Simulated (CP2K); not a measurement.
**CH7AlOSi (SMILES O[CH2][AlH][SiH3]) at 3 levels**

We compute a comparison of 3 runs (AM1, PM3, GFN1-xTB) of CH7AlOSi. 

Program for the calculation: CP2K 2026.2.

2 further runs of the same task are left out: 1 that didn't finish, 1 set aside as unsound or not needed.

**1. The structure to begin with**

The species is CH7AlOSi (11 atoms), meant as a singlet with charge 0. SMILES: `O[CH2][AlH][SiH3]`. The shape comes from a force field and isn't a relaxed structure. This is one conformer, not always the lowest.

Bond lengths: O1–C2 1.362 Å, C2–Al3 1.992 Å, Al3–Si4 2.417 Å, O1–H5 1.035 Å, C2–H6 1.116 Å, C2–H7 1.140 Å, Al3–H8 1.554 Å, Si4–H9 1.447 Å, Si4–H10 1.416 Å, Si4–H11 1.508 Å. Some angles: O1–C2–Al3 108.4°, C2–Al3–Si4 118.5°, O1–C2–H6 112.7°, O1–C2–H7 108.1°, Al3–C2–H6 110.6°, Al3–C2–H7 108.6°, C2–O1–H5 107.2°, C2–Al3–H8 120.8°, Si4–Al3–H8 120.4°, Al3–Si4–H9 107.9°.

**2. The energy at AM1 (run 1)**

Input file run.inp:

```
&GLOBAL
   PROJECT_NAME run
   RUN_TYPE ENERGY
   PRINT_LEVEL HIGH
&END GLOBAL
&FORCE_EVAL
   METHOD QUICKSTEP
   &DFT
      CHARGE 0
      MULTIPLICITY 1
      ! Quickstep
      &QS
         METHOD AM1
         EPS_DEFAULT 1.0E-08
         &SE
            &COULOMB
               CUTOFF [angstrom] 50
               RC_RANGE [angstrom] 0
            &END COULOMB
            &EXCHANGE
               CUTOFF [angstrom] 50
               RC_RANGE [angstrom] 0
            &END EXCHANGE
         &END SE
      &END QS
      ! cluster boundary conditions
      &POISSON
         PERIODIC NONE
         POISSON_SOLVER ANALYTIC
      &END POISSON
      &SCF
         SCF_GUESS ATOMIC
         EPS_SCF 1.0E-07
         MAX_SCF 25
         &OT ON
            MINIMIZER DIIS
            PRECONDITIONER FULL_SINGLE
         &END OT
         &OUTER_SCF
            EPS_SCF 1.0E-07
            MAX_SCF 3
         &END OUTER_SCF
      &END SCF
      ! extra output
      &PRINT
         &MOMENTS
            PERIODIC F
            REFERENCE COM
            MAX_MOMENT 1
         &END MOMENTS
         &MO_CUBES
            NLUMO 1
            NHOMO -1
            WRITE_CUBE F
         &END MO_CUBES
         &HIRSHFELD OFF
         &END HIRSHFELD
      &END PRINT
   &END DFT
   ! atoms, cell and kinds
   &SUBSYS
      ! vacuum box
      &CELL
         ABC [angstrom] 15.9 16.4 15.3
         PERIODIC NONE
      &END CELL
      &COORD
         O     -0.808200     1.890400    -0.595900
         C     -0.491500     1.477900     0.662900
         Al    -0.392200    -0.511800     0.666000
         Si     1.198400    -1.589500    -0.800500
         H     -1.826300     1.747100    -0.718200
         H     -1.218400     1.836600     1.429800
         H      0.537100     1.894400     0.922900
         H     -1.224400    -1.349000     1.676100
         H      2.106400    -2.362500     0.018700
         H      1.828800    -0.592000    -1.583000
         H      0.355700    -2.498700    -1.658300
      &END COORD
      &TOPOLOGY
         &CENTER_COORDINATES
         &END CENTER_COORDINATES
      &END TOPOLOGY
   &END SUBSYS
&END FORCE_EVAL
```

Started as:

```sh
OMP_NUM_THREADS=1 cp2k.psmp -i run.inp > run.out 2>&1
```

Output:

```text
CP2K| version string:                                       CP2K version 2026.2
[...]
 GLOBAL| Method name                                                        CP2K
[...]
 GLOBAL| Run type                                                         ENERGY
[...]
                             - Atoms:                                         11
[...]
                             - Spherical basis functions:                     23
[...]
 Number of electrons:                                                         24
[...]
     1 OT DIIS     0.15E+00    0.0     0.42219892       -20.5525342648 -2.06E+01
[...]
    25 OT DIIS     0.15E+00    0.0     0.00000007       -24.8778018783 -3.41E-13
  *** SCF run converged in    25 steps ***
  Core-core repulsion energy [eV]:                           1275.06934453948679
  Core Hamiltonian energy [eV]:                             -1043.54247333642320
  Two-electron integral energy [eV]:                        -1816.97257524163888
  Electronic energy [eV]:                                   -1952.02876095724264
  Total energy [eV]:                                         -676.95941641775585
  Atomic reference energy [eV]:                               676.06881558560360
  Heat of formation [kcal/mol]:                               -20.53774471617746
[...]
 *** WARNING in qs_scf_post_se.F:661 :: TOT_DENSITY_CUBE  not implemented ***
 *** for Semi-Empirical calculations!                                     ***
 *** WARNING in qs_scf_post_se.F:667 :: E_DENSITY_CUBE not implemented for ***
 *** Semi-Empirical calculations!                                          ***
[...]
 SE_DIPOLE| Moment [Debye]          1.02531031       0.29466863      -0.74056602
 SE_DIPOLE| Derivative [a.u.]       0.00000000       0.00000000       0.00000000
 *** WARNING in qs_scf_post_se.F:140 :: Printing of MO cube files not ***
 *** implemented for Semi-Empirical method.                           ***
 *** WARNING in qs_scf_post_se.F:154 :: DFT+U not available for ***
 *** Semi-Empirical method.                                     ***
 *** WARNING in qs_scf_post_se.F:161 :: Kinetic energy not available for ***
 *** Semi-Empirical method.                                              ***
 ENERGY| Total FORCE_EVAL ( QS ) energy [hartree]            -24.877801878299167
 *** WARNING in force_env_methods.F:472 :: To print the stress tensor ***
 *** switch on the virial evaluation with the keyword: STRESS_TENSOR  ***
[...]
```

Run time: 0.68 s. Hardware: 1 thread of Arm Neoverse V1, shared host.

**3. A single-point energy at PM3 (run 2)**

Input file molecule.xyz:

```xyz
11

O     -0.808200     1.890400    -0.595900
C     -0.491500     1.477900     0.662900
Al    -0.392200    -0.511800     0.666000
Si     1.198400    -1.589500    -0.800500
H     -1.826300     1.747100    -0.718200
H     -1.218400     1.836600     1.429800
H      0.537100     1.894400     0.922900
H     -1.224400    -1.349000     1.676100
H      2.106400    -2.362500     0.018700
H      1.828800    -0.592000    -1.583000
H      0.355700    -2.498700    -1.658300
```

Input file job.inp:

```
&GLOBAL
 PROJECT job
 RUN_TYPE ENERGY
 PRINT_LEVEL MEDIUM
&END GLOBAL

&FORCE_EVAL
 METHOD Quickstep
 &DFT
  &QS
   METHOD PM3
   EPS_DEFAULT 1.0E-10
   &SE
    &COULOMB
     CUTOFF [angstrom] 50
     RC_RANGE [angstrom] 0
    &END COULOMB
    &EXCHANGE
     CUTOFF [angstrom] 50
     RC_RANGE [angstrom] 0
    &END EXCHANGE
   &END SE
  &END QS
  # no periodic images
  &POISSON
   PERIODIC NONE
   POISSON_SOLVER ANALYTIC
  &END POISSON
  &SCF
   SCF_GUESS ATOMIC
   EPS_SCF 1.0E-06
   MAX_SCF 30
   &OT
    MINIMIZER CG
    PRECONDITIONER FULL_ALL
   &END OT
   &OUTER_SCF
    EPS_SCF 1.0E-06
    MAX_SCF 10
   &END OUTER_SCF
  &END SCF
  # extra output
  &PRINT
   &MOMENTS
    PERIODIC F
    REFERENCE COM
    MAX_MOMENT 1
   &END MOMENTS
   &MO_CUBES
    NLUMO 3
    NHOMO -1
    WRITE_CUBE F
   &END MO_CUBES
   &HIRSHFELD OFF
   &END HIRSHFELD
  &END PRINT
 &END DFT
 # atoms, cell and kinds
 &SUBSYS
  &CELL
   ABC 11.9 12.4 11.3
   PERIODIC NONE
  &END CELL
  &TOPOLOGY
   COORD_FILE_NAME molecule.xyz
   COORD_FILE_FORMAT XYZ
   &CENTER_COORDINATES
   &END CENTER_COORDINATES
  &END TOPOLOGY
 &END SUBSYS
&END FORCE_EVAL
```

Started as:

```sh
OMP_NUM_THREADS=1 cp2k.psmp -i job.inp -o job.out
```

Output:

```text
CP2K| version string:                                       CP2K version 2026.2
[...]
 GLOBAL| Method name                                                        CP2K
[...]
 GLOBAL| Run type                                                         ENERGY
[...]
                             - Atoms:                                         11
[...]
                             - Spherical basis functions:                     23
[...]
 Number of electrons:                                                         24
[...]
     1 OT CG       0.15E+00    0.0     0.36106882       -19.2483095980 -1.92E+01
[...]
     7 OT CG       0.49E+00    0.0     0.00000097       -23.4938531343 -4.99E-10
  *** SCF run converged in     7 steps ***
  Core-core repulsion energy [eV]:                           1218.59925560887496
  Core Hamiltonian energy [eV]:                              -969.48676164458800
  Two-electron integral energy [eV]:                        -1776.82549974424023
  Electronic energy [eV]:                                   -1857.89951151670789
  Total energy [eV]:                                         -639.30025590783328
  Atomic reference energy [eV]:                               640.69430308560345
  Heat of formation [kcal/mol]:                                32.14749416993406
[...]
 SE_DIPOLE| Moment [Debye]          0.75093611       0.43522002      -0.22839257
 SE_DIPOLE| Derivative [a.u.]       0.00000000       0.00000000       0.00000000
 *** WARNING in qs_scf_post_se.F:140 :: Printing of MO cube files not ***
 *** implemented for Semi-Empirical method.                           ***
 ENERGY| Total FORCE_EVAL ( QS ) energy [hartree]            -23.493853134330784
[...]
```

It took 0.68 s on 1 thread of Arm Neoverse V1, shared host.

**4. A single-point energy at GFN1-xTB (run 3)**

Input file molecule.inp:

```
&GLOBAL
  PROJECT_NAME molecule
  RUN_TYPE ENERGY
  PRINT_LEVEL MEDIUM
&END GLOBAL

&FORCE_EVAL
  METHOD QS
  &DFT
    &QS
      METHOD XTB
      EPS_DEFAULT 1.0E-10
      &XTB
        GFN_TYPE 1
        CHECK_ATOMIC_CHARGES F
      &END XTB
    &END QS
    &POISSON
      PERIODIC NONE
      POISSON_SOLVER ANALYTIC
    &END POISSON
    &SCF
      SCF_GUESS ATOMIC
      EPS_SCF 1.0E-06
      MAX_SCF 50
      &OT
        MINIMIZER DIIS
        PRECONDITIONER FULL_SINGLE_INVERSE
      &END OT
      &OUTER_SCF
        EPS_SCF 1.0E-06
        MAX_SCF 8
      &END OUTER_SCF
    &END SCF
    &PRINT
      &MOMENTS
        PERIODIC F
        REFERENCE COM
        MAX_MOMENT 1
      &END MOMENTS
      &MO_CUBES
        NLUMO 3
        NHOMO -1
        WRITE_CUBE F
      &END MO_CUBES
      &HIRSHFELD OFF
      &END HIRSHFELD
    &END PRINT
  &END DFT
  &SUBSYS
    &CELL
      ABC 13.9 14.4 13.3
      PERIODIC NONE
    &END CELL
    &COORD
      O     -0.808200     1.890400    -0.595900
      C     -0.491500     1.477900     0.662900
      Al    -0.392200    -0.511800     0.666000
      Si     1.198400    -1.589500    -0.800500
      H     -1.826300     1.747100    -0.718200
      H     -1.218400     1.836600     1.429800
      H      0.537100     1.894400     0.922900
      H     -1.224400    -1.349000     1.676100
      H      2.106400    -2.362500     0.018700
      H      1.828800    -0.592000    -1.583000
      H      0.355700    -2.498700    -1.658300
    &END COORD
    &TOPOLOGY
      &CENTER_COORDINATES
      &END CENTER_COORDINATES
    &END TOPOLOGY
  &END SUBSYS
&END FORCE_EVAL
```

Started as:

```sh
OMP_NUM_THREADS=1 cp2k.psmp molecule.inp > molecule.out
```

Output:

```text
CP2K| version string:                                       CP2K version 2026.2
[...]
 GLOBAL| Method name                                                        CP2K
[...]
 GLOBAL| Run type                                                         ENERGY
[...]
                             - Atoms:                                         11
[...]
                             - Spherical basis functions:                     40
[...]
 Number of electrons:                                                         24
[...]
     1 OT DIIS     0.80E-01    0.0     0.06469886       -13.5645190881 -1.36E+01
[...]
    15 OT DIIS     0.80E-01    0.0     0.00000069       -13.6494193637 -4.85E-11
  *** SCF run converged in    15 steps ***
[...]
 TB_DIPOLE| Moment [Debye]         -0.48616476      -0.59311669       0.25124030
 TB_DIPOLE| Derivative [a.u.]       0.00000000       0.00000000       0.00000000
[...]
 ENERGY| Total FORCE_EVAL ( QS ) energy [hartree]            -13.649419363703208
[...]
```

Wall time 0.5 s (1 thread of Arm Neoverse V1, shared host).

**5. Overview of the runs**

```
run     level  SCF convergence threshold  iteration cap  energy (Eh)  dipole moment (D)  heat of formation (kcal/mol)  wall time
  1       AM1                      1e-07             25   -24.877802               1.30                         -20.5     0.68 s
  2       PM3                      1e-06             30   -23.493853               0.90                          32.1     0.68 s
  3  GFN1-xTB                      1e-06             50   -13.649419               0.81                             –      0.5 s
```

**6. Outcome**

| quantity | value |
| --- | --- |
| run 3: total energy | -13.64942 Eh |
| run 3: dipole moment (from atomic charges alone) | 0.81 D |
| run 3: HOMO energy | -9.89 eV |
| run 3: dispersion energy | -8.33 kJ/mol |

In words: The dipole moment (its size) runs from 0.81 D (GFN1-xTB) to 1.30 D (AM1). Some of these are taken from atomic charges alone. Force-field and semi-empirical energies have zeros of their own, so their totals don't compare. All runs together took 1.9 s, the longest 0.68 s.
